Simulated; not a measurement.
# InHgH3: a trial structure relaxed, part 3 of 4

Aim: relax InHgH3 from this start, hexagonal perovskite (2H) type (P6_3/mmc, No. 194), and see where it ends.

DFT PBE, scalar-relativistic, plane waves, PAW. The steps go on from the part before.

**4. The relaxation**

input.yaml reads:

```yaml
crystal:
  lattice:
    - [7.0442471153, 0.0, 0.0]
    - [-3.5221235576, 6.1004969523, 0.0]
    - [0.0, 0.0, 5.5385465236]
  atoms:
    - { symbol: In, position: [0.0, 0.0, 0.5] }
    - { symbol: In, position: [0.0, 0.0, 0.0] }
    - { symbol: Hg, position: [0.3333333333, 0.6666666667, 0.75] }
    - { symbol: Hg, position: [0.6666666667, 0.3333333333, 0.25] }
    - { symbol: H, position: [0.121088883, 0.2421777661, 0.25] }
    - { symbol: H, position: [0.878911117, 0.121088883, 0.75] }
    - { symbol: H, position: [0.878911117, 0.7578222339, 0.75] }
    - { symbol: H, position: [0.121088883, 0.878911117, 0.25] }
    - { symbol: H, position: [0.7578222339, 0.878911117, 0.25] }
    - { symbol: H, position: [0.2421777661, 0.121088883, 0.75] }
basis:
  ecutwfc: 420
kpoints:
  mp_grid: { grid: [6, 6, 8] }
hamiltonian:
  xc: pbe
scf:
  occupations: { method: gaussian, width: 0.1 }
output:
  forces: true
  stress: true
  eigenvalues: true
  write_density: true
  write_potential: true
  elf: true
  volumetric_format: npy
relax:
  adjacent_minimum: "off"
  f_tol: 0.01
  max_steps: 80
  cell: { stress_tol: 0.05 }
```

Launch:

```sh
$ dft run input.yaml --threads 1 --pin off --max-ram 2560MiB --backend cpu --events-out ev --progress --plain --runs-dir out
```

The log of the run:

```text
Warning: RAYON_NUM_THREADS=1 ignored (pool sized by the plan → 1); use --threads N
Engine: dft, aarch64-unknown-linux-gnu
Pseudopotentials: kind: paw
Pseudopotential: In, paw, valence charge 13, recommended cutoff 420 eV (normal), In.paw
Pseudopotential: Hg, paw, valence charge 20, recommended cutoff 420 eV (normal), Hg.paw
Pseudopotential: H, paw, valence charge 1, recommended cutoff 420 eV (normal), H.paw
Functional definition: PBE
  parameter kappa = 0.804
  parameter beta = 0.06672455060314922
  exchange = pbe_x(kappa = kappa, mu = beta*pi^2/3)
  correlation = pbe_c(beta = beta)
Crystal: 10 atoms, lattice volume = 238.010 Å³
Basis set: ecut = 420 eV, 4657 PW (Γ), exchange–correlation on 96×96×80 points (8 copies of the dense FFT grid, shifted against one another)
Bands: 46, of which v1, the nominal top of the filled ones, is band 36 counted from 1 (35 counted from 0)
Symmetry: 24 space group operations
Space group: P63/mmc (ITA 194), of the structure as read, at distance tolerance 6.2e-5 Å
k-points: 35 of 288
Non-local potential: In, projectors of the file, l = 0: 2, l = 1: 2, l = 2: 2, l = 3: 2
Non-local potential: Hg, projectors of the file, l = 0: 3, l = 1: 2, l = 2: 2, l = 3: 1
Non-local potential: H, projectors of the file, l = 0: 2, l = 1: 1
PAW form: soft (Blöchl's): semilocal exchange-correlation on the pseudo side does not see the compensation charge
PAW one-centre angular grid: In, 590 points (default); XC on 64 Gauss nodes
PAW one-centre angular grid: Hg, 590 points (default); XC on 64 Gauss nodes
PAW one-centre angular grid: H, 110 points (default); XC on 64 Gauss nodes
Initial density: superposition of atomic densities (neutral atoms: chi_scale 0, normalization atom), corrected by the library's trained network
Initial wavefunctions: pseudopotential atomic-orbital guess
Functional: x = pbe(κ = 0.804, μ = 0.2195149727645171), c = pbe(β = 0.06672455060314922)
SCF iter   1: F=—  HF=-38912.304797 eV  |F-HF|=—  |Δ(HF+E_count)|=         —  Δρ=4.15e-3  dr2=2.23e-1  ethr=1.77e-3  ⟨swp⟩=6.5  Hψ=6527  notcnv=0  defer=8
preconditioner: auto → LDOS  [metal: Δε(μ)=0.011 eV  Ē_g=12.044 eV  σ=0.100 eV  W_gap=0.06  n_scr=44 (ndim 8)  ℏωp=18.0 eV  f_vac=0.227  D(μ)=4.67/eV (n_scr^D=26)  β→1.0]
SCF iter   2: F=—  HF=-38912.219121 eV  |F-HF|=—  |Δ(HF+E_count)|=   8.57e-2  Δρ=3.58e-3  dr2=3.83e-2  ethr=3.09e-4  ⟨swp⟩=2.8  Hψ=2815  notcnv=0  defer=111
SCF iter   3: F=—  HF=-38912.216842 eV  |F-HF|=—  |Δ(HF+E_count)|=   2.28e-3  Δρ=3.28e-3  dr2=2.54e-2  ethr=5.32e-5  ⟨swp⟩=2.0  Hψ=3073  notcnv=0  defer=108
SCF iter   4: F=—  HF=-38912.208439 eV  |F-HF|=—  |Δ(HF+E_count)|=   8.40e-3  Δρ=5.02e-4  dr2=7.20e-4  ethr=3.53e-5  ⟨swp⟩=2.0  Hψ=2636  notcnv=0  defer=108
SCF iter   5: F=—  HF=-38912.208499 eV  |F-HF|=—  |Δ(HF+E_count)|=   5.95e-5  Δρ=1.57e-4  dr2=5.73e-5  ethr=1.00e-6  ⟨swp⟩=2.6  Hψ=2256  notcnv=0  defer=108
SCF iter   6: F=—  HF=-38912.208584 eV  |F-HF|=—  |Δ(HF+E_count)|=   8.51e-5  Δρ=6.73e-5  dr2=9.59e-6  ethr=7.96e-8  ⟨swp⟩=2.0  Hψ=2496  notcnv=0  defer=108
SCF iter   7: F=—  HF=-38912.208582 eV  |F-HF|=—  |Δ(HF+E_count)|=   2.25e-6  Δρ=1.43e-5  dr2=5.21e-7  ethr=1.33e-8  ⟨swp⟩=2.0  Hψ=2459  notcnv=0  defer=108
SCF iter   8: F=-38912.208582 eV  HF=-38912.208582 eV  |F-HF|=7.28e-9  |Δ(HF+E_count)|=   1.43e-7  Δρ=1.95e-6  dr2=1.59e-8  ethr=1.39e-10  ⟨swp⟩=15.6  Hψ=11795  notcnv=0
SCF 1 converged in 8 iterations: F = -38912.208582 eV  dr2 = 1.59e-8
relax step   1: F+E_penalty+E_count = -38912.20858183 eV  Δ(F+E_penalty+E_count) = +0.000e0 eV  max|allowed force component| = 3.522e-2 eV/Å  Δτ_max = 0.0000 Å  P = -0.014 GPa  Ω = 238.010 Å³  (8 SCF iters, dr2 threshold 1.00e-7 eV, accepted)
Crystal: 10 atoms, lattice volume = 237.181 Å³
Initial density: handed on by an earlier stage of this run
Initial wavefunctions: those handed on with the density
iter 1 solved again at ethr=2.12e-5 eV; its pass at ethr=3.10e-3 eV (dr2=1.53e-2 eV) is discarded
SCF iter   1: F=—  HF=-38912.221926 eV  |F-HF|=—  |Δ(HF+E_count)|=         —  Δρ=2.26e-3  dr2=1.54e-2  ethr=2.12e-5  ⟨swp⟩=2.1  Hψ=8024  notcnv=0
preconditioner: auto → LDOS  [metal: Δε(μ)=0.005 eV  Ē_g=12.101 eV  σ=0.100 eV  W_gap=0.03  n_scr=44 (ndim 8)  ℏωp=18.0 eV  f_vac=0.217  D(μ)=3.39/eV (n_scr^D=20)  β→1.0]
SCF iter   2: F=—  HF=-38912.217591 eV  |F-HF|=—  |Δ(HF+E_count)|=   4.34e-3  Δρ=8.69e-4  dr2=1.28e-3  ethr=2.12e-5  ⟨swp⟩=2.0  Hψ=2202  notcnv=0
SCF iter   3: F=—  HF=-38912.217647 eV  |F-HF|=—  |Δ(HF+E_count)|=   5.62e-5  Δρ=4.06e-4  dr2=2.28e-4  ethr=1.78e-6  ⟨swp⟩=2.0  Hψ=2575  notcnv=0
SCF iter   4: F=—  HF=-38912.217659 eV  |F-HF|=—  |Δ(HF+E_count)|=   1.22e-5  Δρ=9.65e-5  dr2=1.49e-5  ethr=3.17e-7  ⟨swp⟩=2.0  Hψ=2398  notcnv=0
SCF iter   5: F=—  HF=-38912.217662 eV  |F-HF|=—  |Δ(HF+E_count)|=   3.19e-6  Δρ=2.87e-5  dr2=1.90e-6  ethr=2.07e-8  ⟨swp⟩=2.0  Hψ=2599  notcnv=0
SCF iter   6: F=-38912.217662 eV  HF=-38912.217662 eV  |F-HF|=4.91e-8  |Δ(HF+E_count)|=   3.99e-7  Δρ=8.54e-6  dr2=2.06e-7  ethr=6.65e-10  ⟨swp⟩=11.2  Hψ=11632  notcnv=0
SCF 2 converged in 6 iterations: F = -38912.217662 eV  dr2 = 2.06e-7
relax step   2: F+E_penalty+E_count = -38912.21766174 eV  Δ(F+E_penalty+E_count) = -9.080e-3 eV  max|allowed force component| = 3.779e-2 eV/Å  Δτ_max = 0.0200 Å  P = -0.205 GPa  Ω = 237.181 Å³  energy of the carried Pulay correction = +3.866e-4 eV  (6 SCF iters, dr2 threshold 4.79e-7 eV, accepted)
Crystal: 10 atoms, lattice volume = 235.383 Å³
Basis set: ecut = 420 eV, 4621 PW (Γ), exchange–correlation on 96×96×80 points (8 copies of the dense FFT grid, shifted against one another)
iter 1 solved again at ethr=2.45e-6 eV; its pass at ethr=3.10e-3 eV (dr2=1.76e-3 eV) is discarded
SCF iter   1: F=—  HF=-38912.217782 eV  |F-HF|=—  |Δ(HF+E_count)|=         —  Δρ=9.01e-4  dr2=1.74e-3  ethr=2.45e-6  ⟨swp⟩=1.9  Hψ=8259  notcnv=0
preconditioner: auto → LDOS  [metal: Δε(μ)=0.011 eV  Ē_g=12.182 eV  σ=0.100 eV  W_gap=0.06  n_scr=44 (ndim 8)  ℏωp=18.1 eV  f_vac=0.215  D(μ)=2.85/eV (n_scr^D=8)  β→1.0]
SCF iter   2: F=—  HF=-38912.217241 eV  |F-HF|=—  |Δ(HF+E_count)|=   5.41e-4  Δρ=3.06e-4  dr2=1.89e-4  ethr=2.42e-6  ⟨swp⟩=2.0  Hψ=2239  notcnv=0
SCF iter   3: F=—  HF=-38912.217327 eV  |F-HF|=—  |Δ(HF+E_count)|=   8.60e-5  Δρ=2.08e-4  dr2=9.77e-5  ethr=2.62e-7  ⟨swp⟩=2.0  Hψ=2807  notcnv=0
SCF iter   4: F=—  HF=-38912.217300 eV  |F-HF|=—  |Δ(HF+E_count)|=   2.72e-5  Δρ=7.30e-5  dr2=1.04e-5  ethr=1.36e-7  ⟨swp⟩=2.0  Hψ=2759  notcnv=0
SCF iter   5: F=-38912.217300 eV  HF=-38912.217300 eV  |F-HF|=1.55e-8  |Δ(HF+E_count)|=   6.80e-7  Δρ=1.42e-5  dr2=3.21e-7  ethr=9.68e-10  ⟨swp⟩=10.0  Hψ=12112  notcnv=0
SCF 3 converged in 5 iterations: F = -38912.217300 eV  dr2 = 3.21e-7
relax step   3: F+E_penalty+E_count = -38912.21729956 eV  Δ(F+E_penalty+E_count) = +3.622e-4 eV  max|allowed force component| = 4.247e-2 eV/Å  Δτ_max = 0.0056 Å  P = +0.161 GPa  Ω = 235.383 Å³  energy of the carried Pulay correction = +1.230e-3 eV  (5 SCF iters, dr2 threshold 6.97e-7 eV, rejected (line search))
[... 13 lines left out ...]
relax step   4: F+E_penalty+E_count = -38912.22132445 eV  Δ(F+E_penalty+E_count) = -3.663e-3 eV  max|allowed force component| = 9.881e-3 eV/Å  Δτ_max = 0.0072 Å  P = +0.037 GPa  Ω = 236.984 Å³  energy of the carried Pulay correction = +4.789e-4 eV  (8 SCF iters, accepted)
[... 9 lines left out ...]
relax step   5: F+E_penalty+E_count = -38912.22157949 eV  Δ(F+E_penalty+E_count) = -2.550e-4 eV  max|allowed force component| = 1.251e-3 eV/Å  Δτ_max = 0.0006 Å  P = +0.065 GPa  Ω = 237.627 Å³  energy of the carried Pulay correction = +1.784e-4 eV  (5 SCF iters, dr2 threshold 2.11e-8 eV, accepted)
[... 10 lines left out ...]
relax step   6: F+E_penalty+E_count = -38912.22135521 eV  Δ(F+E_penalty+E_count) = +2.243e-4 eV  max|allowed force component| = 2.359e-3 eV/Å  Δτ_max = 0.0032 Å  P = +0.041 GPa  Ω = 238.851 Å³  energy of the carried Pulay correction = -3.907e-4 eV  (6 SCF iters, dr2 threshold 2.05e-8 eV, accepted)
[... 12 lines left out ...]
relax step   7: F+E_penalty+E_count = -38912.21991780 eV  Δ(F+E_penalty+E_count) = +1.437e-3 eV  max|allowed force component| = 1.466e-3 eV/Å  Δτ_max = 0.0139 Å  P = -0.001 GPa  Ω = 243.280 Å³  energy of the carried Pulay correction = -2.426e-3 eV  (7 SCF iters, dr2 threshold 9.18e-9 eV, accepted)
Basis set: ecut = 420 eV, 4699 PW (Γ), exchange–correlation on 100×100×80 points (8 copies of the dense FFT grid, shifted against one another)
Initial wavefunctions: pseudopotential atomic-orbital guess (no wavefunctions were taken with the density)
iter 1 solved again at ethr=4.40e-8 eV; its pass at ethr=3.10e-3 eV (dr2=3.17e-5 eV) is discarded
SCF iter   1: F=—  HF=-38912.217229 eV  |F-HF|=—  |Δ(HF+E_count)|=         —  Δρ=1.82e-4  dr2=3.34e-6  ethr=4.40e-8  ⟨swp⟩=3.3  Hψ=11050  notcnv=0
preconditioner: auto → LDOS  [metal: Δε(μ)=0.006 eV  Ē_g=12.145 eV  σ=0.100 eV  W_gap=0.03  n_scr=44 (ndim 8)  ℏωp=17.8 eV  f_vac=0.233  D(μ)=3.24/eV (n_scr^D=20)  β→1.0]
SCF iter   2: F=—  HF=-38912.222426 eV  |F-HF|=—  |Δ(HF+E_count)|=   5.20e-3  Δρ=1.16e-5  dr2=4.63e-7  ethr=4.63e-9  ⟨swp⟩=2.4  Hψ=2621  notcnv=0
SCF iter   3: F=—  HF=-38912.222426 eV  |F-HF|=—  |Δ(HF+E_count)|=   8.89e-8  Δρ=7.94e-6  dr2=1.31e-7  ethr=6.43e-10  ⟨swp⟩=2.0  Hψ=2597  notcnv=0
SCF iter   4: F=—  HF=-38912.222427 eV  |F-HF|=—  |Δ(HF+E_count)|=   2.38e-7  Δρ=2.01e-6  dr2=1.03e-8  ethr=1.82e-10  ⟨swp⟩=2.0  Hψ=2764  notcnv=0
SCF iter   5: F=—  HF=-38912.222427 eV  |F-HF|=—  |Δ(HF+E_count)|=   1.28e-8  Δρ=4.65e-7  dr2=5.47e-10  ethr=1.44e-11  ⟨swp⟩=2.0  Hψ=2597  notcnv=0
SCF iter   6: F=-38912.222427 eV  HF=-38912.222427 eV  |F-HF|=2.18e-10  |Δ(HF+E_count)|=   2.87e-9  Δρ=1.26e-7  dr2=6.41e-11  ethr=1.00e-12  ⟨swp⟩=7.5  Hψ=7685  notcnv=0
SCF 8 converged in 6 iterations: F = -38912.222427 eV  dr2 = 6.41e-11
relax step   8: F+E_penalty+E_count = -38912.22242671 eV  Δ(F+E_penalty+E_count) = -2.509e-3 eV  max|allowed force component| = 1.374e-3 eV/Å  Δτ_max = 0.0000 Å  P = +0.003 GPa  Ω = 243.280 Å³  stress off target by 6.27e-3 GPa  SCF on the basis re-selected at this cell (its energy is not comparable with the rows above)  (6 SCF iters)
basis re-selected at this cell: Δ(F+E_penalty+E_count) = -2.509e-3 eV, ΔP = +0.004 GPa vs the last step (what re-selecting the basis moved, of the pressure what is left beyond the Pulay correction that the steps carried, after the strain that the cell walked since its last selection, with what the two solves' SCF thresholds leave and, on support functions, any second-order correction that the steps lacked; it is no measure of the basis error at this ecutwfc). The dense FFT grid was sized anew with the basis: this SCF ran on 50×50×40 points, the steps before it on 48×48×40, so part of this shift can come from that change (see relax.cell in the input reference). This SCF's stress stands 6.27e-3 GPa from its target on what of the cell is left free (relax.cell.stress_tol is 5.00e-2 GPa) and its largest allowed force component is 1.37e-3 eV/Å (relax.f_tol is 1.00e-2 eV/Å): within both
SCF converged after 6 iterations
Free energy (F): -38912.222427 eV
Harris-Foulkes:  -38912.222427 eV  (|F-HF|=2.18e-10)
Internal energy: -38912.206235 eV  (E = F + TS)
E sigma→0 (E₀):  -38912.214331 eV
Entropy (-TS):   -0.016192 eV (-1.619 meV/atom)
Fermi energy:    1.629572 eV
--- Per-component energies (eV) ---
  E_band       = -1473.122655
  E_kinetic    = 1774.536010
  E_local      = -11379.571924  (includes V_loc(G=0)·N_el)
  E_nonlocal   = 891.999192
  E_hartree    = 4768.073097
  E_xc         = -918.131067
  E_vxc        = -783.016738  (∫ρ·V_xc dr)
  E_paw        = -28212.436979  (= ΣΔE_a)
  E_vpaw       = -1513.211172  (= ΣTr[D̂ρ^β])
  E_aug_tail   = -0.004520  (compensation charges beyond the density's cutoff)
  E_ewald      = -5836.670045
  E_smearing   = -0.016192  (= −TS)
  E_closure    = 0.000000  (closes the sum)
  Σ components = -38912.222427   (vs F -38912.222427, Δ=0.00e0)
--- Forces (eV/Å), atoms counted from 1 ---
  atom   1  In     0.00000000     0.00000000     0.00000000
  atom   2  In     0.00000000    -0.00000000    -0.00000000
  atom   3  Hg    -0.00000000    -0.00000000     0.00000000
  atom   4  Hg     0.00000000     0.00000000    -0.00000000
  atom   5  H     -0.00000000    -0.00137390     0.00000000
  atom   6  H      0.00118984    -0.00068695     0.00000000
  atom   7  H      0.00000000     0.00137390    -0.00000000
  atom   8  H     -0.00118984     0.00068695    -0.00000000
  atom   9  H      0.00118984     0.00068695    -0.00000000
  atom  10  H     -0.00118984    -0.00068695     0.00000000
  max |Σ_I F_I| component: 6.51e-19 eV/Å
--- Stress (GPa, compression-positive) ---
        0.006267      -0.000000      -0.000000
       -0.000000       0.006267       0.000000
       -0.000000       0.000000      -0.002567
  P = ⅓ Tr σ = 0.0033 GPa (0.033 kbar)
--- Band table (eV; the first three rows and the last of 35) ---
  k-point 0: bands = ["-110.7066", "-110.7066", "-59.1637", "-59.1637", "-59.1637", "-59.1637", "-59.1570", "-59.1570", "-13.3274", "-12.8833", "-12.8833", "-12.3856", "-12.3856", "-12.2844", "-12.2844", "-12.1270", "-12.1270", "-11.8619", "-6.3669", "-2.9012", "-2.6758", "-2.6758", "-2.6084", "-2.6084", "-2.6052", "-2.6052", "-2.5769", "-2.5707", "-2.5707", "-2.5018", "-1.5271", "-1.5271", "0.0092", "0.8424", "1.2167", "1.5990", "1.5990", "5.3584", "5.3584", "6.4366", "6.4366", "7.0467", "7.1719", "7.3404", "7.3404", "7.5099"]
  k-point 1: bands = ["-110.7066", "-110.7066", "-59.1637", "-59.1637", "-59.1637", "-59.1637", "-59.1570", "-59.1570", "-13.2733", "-12.8576", "-12.8576", "-12.3813", "-12.3813", "-12.2902", "-12.2902", "-12.1570", "-12.1570", "-11.9187", "-6.2992", "-3.1952", "-2.6734", "-2.6734", "-2.6124", "-2.6124", "-2.6006", "-2.6006", "-2.5749", "-2.5702", "-2.5702", "-2.5564", "-1.4405", "-1.4405", "0.0546", "0.8327", "1.4278", "1.4278", "1.7398", "5.1893", "5.1893", "6.3401", "6.7956", "6.9207", "6.9207", "7.1585", "7.1585", "8.3384"]
  k-point 2: bands = ["-110.7066", "-110.7066", "-59.1637", "-59.1637", "-59.1637", "-59.1637", "-59.1570", "-59.1570", "-13.1182", "-12.7836", "-12.7836", "-12.3690", "-12.3690", "-12.3124", "-12.3124", "-12.2352", "-12.2352", "-12.0803", "-6.0947", "-3.8912", "-2.6677", "-2.6677", "-2.6227", "-2.6227", "-2.5902", "-2.5902", "-2.5759", "-2.5703", "-2.5696", "-2.5696", "-1.1837", "-1.1837", "0.1831", "0.8042", "0.9742", "0.9742", "2.9459", "5.1120", "5.1120", "5.6891", "6.1373", "6.7064", "6.7064", "7.8613", "7.8613", "8.5551"]
  k-point 34: bands = ["-110.7066", "-110.7066", "-59.1637", "-59.1637", "-59.1637", "-59.1637", "-59.1570", "-59.1570", "-12.6040", "-12.6040", "-12.5330", "-12.5330", "-12.5329", "-12.5329", "-12.3272", "-12.3272", "-12.3272", "-12.3272", "-5.2328", "-5.2328", "-2.6150", "-2.6150", "-2.6110", "-2.6110", "-2.6056", "-2.6056", "-2.5725", "-2.5725", "-2.5697", "-2.5697", "-0.5264", "-0.5264", "-0.4275", "-0.4275", "0.8208", "0.8208", "5.7591", "5.7591", "5.8792", "5.8792", "6.4506", "6.4506", "6.6327", "6.6327", "8.0781", "8.0781"]
--- Relaxed structure (7 steps of the walk, 6 accepted, 1 SCFs on fresh bases) ---
  F+E_penalty+E_count = -38912.22242671 eV   max|allowed force component| = 1.374e-3 eV/Å   (the final SCF, on the basis selected at the relaxed cell)
  cell:  # Å, volume = 243.2801 Å³
    - [7.186973620255516, -2.945242218192285e-11, -4.378310212052199e-34]
    - [-3.5934868101022515, 6.224101731484619, -4.288380004065101e-34]
    - [-2.5818381731533863e-34, -7.0283372491397765e-34, 5.4385584982959605]
  atoms:
    - { symbol: In, position: [-7.748406287798924e-20, -1.4573333752701297e-19, 0.5] }
    - { symbol: In, position: [-7.748406287798922e-20, -1.45733337527013e-19, 1.4832943776893549e-35] }
    - { symbol: Hg, position: [0.3333333333333333, 0.6666666666666667, 0.75] }
    - { symbol: Hg, position: [0.6666666666666666, 0.33333333333333326, 0.25] }
    - { symbol: H, position: [0.12068749279598806, 0.2413749855919761, 0.25] }
    - { symbol: H, position: [0.8793125072040119, 0.12068749279598806, 0.75] }
    - { symbol: H, position: [0.879312507204012, 0.7586250144080242, 0.75] }
    - { symbol: H, position: [0.12068749279598817, 0.879312507204012, 0.25] }
    - { symbol: H, position: [0.7586250144080238, 0.879312507204012, 0.25] }
    - { symbol: H, position: [0.241374985591976, 0.12068749279598809, 0.75] }
```

Run time: 3.1 min. Hardware: 1 thread of Arm Neoverse V1, shared host; peak memory 0.64 GiB.

Step by step:

| step | E - E(step 1) (eV/cell) | largest force component (eV/Å) | pressure (GPa) | volume (Å³) |
| --- | --- | --- | --- | --- |
| 1 | 0.0000 | 0.0352 | -0.01 | 238.01 |
| 2 | -0.0091 | 0.0378 | -0.20 | 237.18 |
| 3 | -0.0087 | 0.0425 | 0.16 | 235.38 |
| 4 | -0.0127 | 0.0099 | 0.04 | 236.98 |
| 5 | -0.0130 | 0.0013 | 0.07 | 237.63 |
| 6 | -0.0128 | 0.0024 | 0.04 | 238.85 |
| 7 | -0.0113 | 0.0015 | 0.00 | 243.28 |
| 8 | -0.0138 | 0.0014 | 0.00 | 243.28 |

Step 1 is the start. Step 8 repeats the geometry before it on a plane-wave basis chosen anew for that cell, so its energy need not be comparable with the rows above. Step 3 was tried and not accepted.

|  | before | after | change |
| --- | --- | --- | --- |
| a (Å) | 7.044 | 7.187 | +2.0 % |
| b (Å) | 7.044 | 7.187 | +2.0 % |
| c (Å) | 5.539 | 5.439 | -1.8 % |
| volume (Å³/atom) | 23.80 | 24.33 | +2.2 % |
| shortest distance (Å) | 2.025 | 2.026 | +0.1 % |
| space group (0.01 Å) | P6_3/mmc | P6_3/mmc | same |

The run keeps the 24 symmetry operations of the start, so it could not have lowered the symmetry.

Density in a lattice plane of the grid's cell (edges 7.19 and 7.19 Å, at 0.250 of the third edge), which holds Hg and H.

Ten even steps from ' ' (0.00 e/Å³) to '@' (16.36 e/Å³):
```
                                                
                                                
                                                
                                                
                                                
                                                
                                                
                                                
                                                
                                                
                                ..::....        
                              ::++++==..        
                            ::**@@%%==..        
                          ..==%%%%++..          
                          ..--==--..            
                            ....                
                                                
                                                
                                                
                                                
```
Columns run along the first of these edges and rows up along the second, over one cell in 24 and 20 even steps from the bottom left corner. Atoms in the plane (fractional): Hg at (0.67, 0.33), H at (0.12, 0.24), H at (0.12, 0.88), H at (0.76, 0.88).

ELF in the same plane.

Ten even steps from '0' (0.00) to '9' (1.00):
```
248999960000000279999732
489999950000002799999632
799999820000016999999423
999998200000027999995214
899972000000027999841014
344300000000013443100001
000000000000000000000000
000000000000000001111100
000000000000001223333221
000000000000023333333332
000023210000233344443332
002688850001334455543321
038999960012344576543310
389999940013345665433200
899999820023344544332002
999998300023344443320004
789863000023333332100014
454321000012333220000112
222233310001221100134322
123689840000000004898632
```
Columns run along the first of these edges and rows up along the second, over one cell in 24 and 20 even steps from the bottom left corner. Atoms in the plane (fractional): Hg at (0.67, 0.33), H at (0.12, 0.24), H at (0.12, 0.88), H at (0.76, 0.88).

Both are smooth fields of the valence electrons: close to the nuclei they are not physical.

The highest ELF values outside the cores: 1.00 at H.

[end of part 3 of 4]
